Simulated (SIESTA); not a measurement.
# NbZn2 under changes of volume

One of the cells (18.930 Å³/atom); the others are scaled copies at fixed shape and fractional positions:

```
CELL_PARAMETERS angstrom
0.00005 3.05083 3.05083
3.05083 0.00005 3.05083
3.05083 3.05083 0.00005
ATOMIC_POSITIONS crystal
Nb 0.00000 0.00000 0.00000
Zn 0.25000 0.25000 0.25000
Zn 0.75000 0.75000 0.75000
```

The cell was built by a generator and needn't be a form met in nature.

| Item | Value |
| --- | --- |
| Program | SIESTA 5.4.2 |
| Functional | PBE |
| Potentials or basis | PseudoDojo 0.4 standard (PBE files) |
| Basis | DZP (energy shift 0.002 Ry; radii capped at 9.5 bohr) |
| Grid cutoff | 800 Ry |
| Energy shift | 0.002 Ry |
| k mesh | 6 × 6 × 6 |
| Occupations | fermi-dirac, width 0.05 eV |
| Spin | no spin polarisation |

| volume (Å³/atom) | energy over the lowest point (meV/atom) | pressure (GPa) |
| --- | --- | --- |
| 17.794 | 25.11 | 7.0 |
| 18.173 | 11.58 | 4.6 |
| 18.552 | 3.09 | 2.5 |
| 18.930 | 0.00 | 0.0 |
| 19.309 | ? | ? |
| 19.687 | 8.80 | -3.3 |
| 20.066 | 18.33 | -4.8 |

Task: What does the run at 19.309 Å³/atom give?

Result: Energy over the lowest point 2.59 meV/atom; pressure -1.9 GPa.

Worked out: A Birch-Murnaghan fit of order 3 (a polynomial in V^(-2/3)) to the other rows has its minimum at 18.96 Å³/atom with B0 = V·E''(V) = 100 GPa and B' = 4.3. It gives 2.26 meV/atom at 19.309 Å³/atom, against the run's 2.59, and -dE/dV = -1.8 GPa, against -1.9.

Energies are extrapolated to zero smearing.

Caveats: semicore shells carry a single zeta, which can move pressures by several GPa and volumes by a few percent; the basis of atomic orbitals isn't converged, which shifts pressures, moduli and gaps.

Cost: 7 timed runs behind this (PBE single point; inputs of 3 atoms) needed 56 to 64 s of wall time each (median 60 s), on one thread of Arm Neoverse V1. Launch command of the longest: `siesta < NbZn2.fdf > NbZn2.out 2>&1`. The hosts were shared with other jobs.
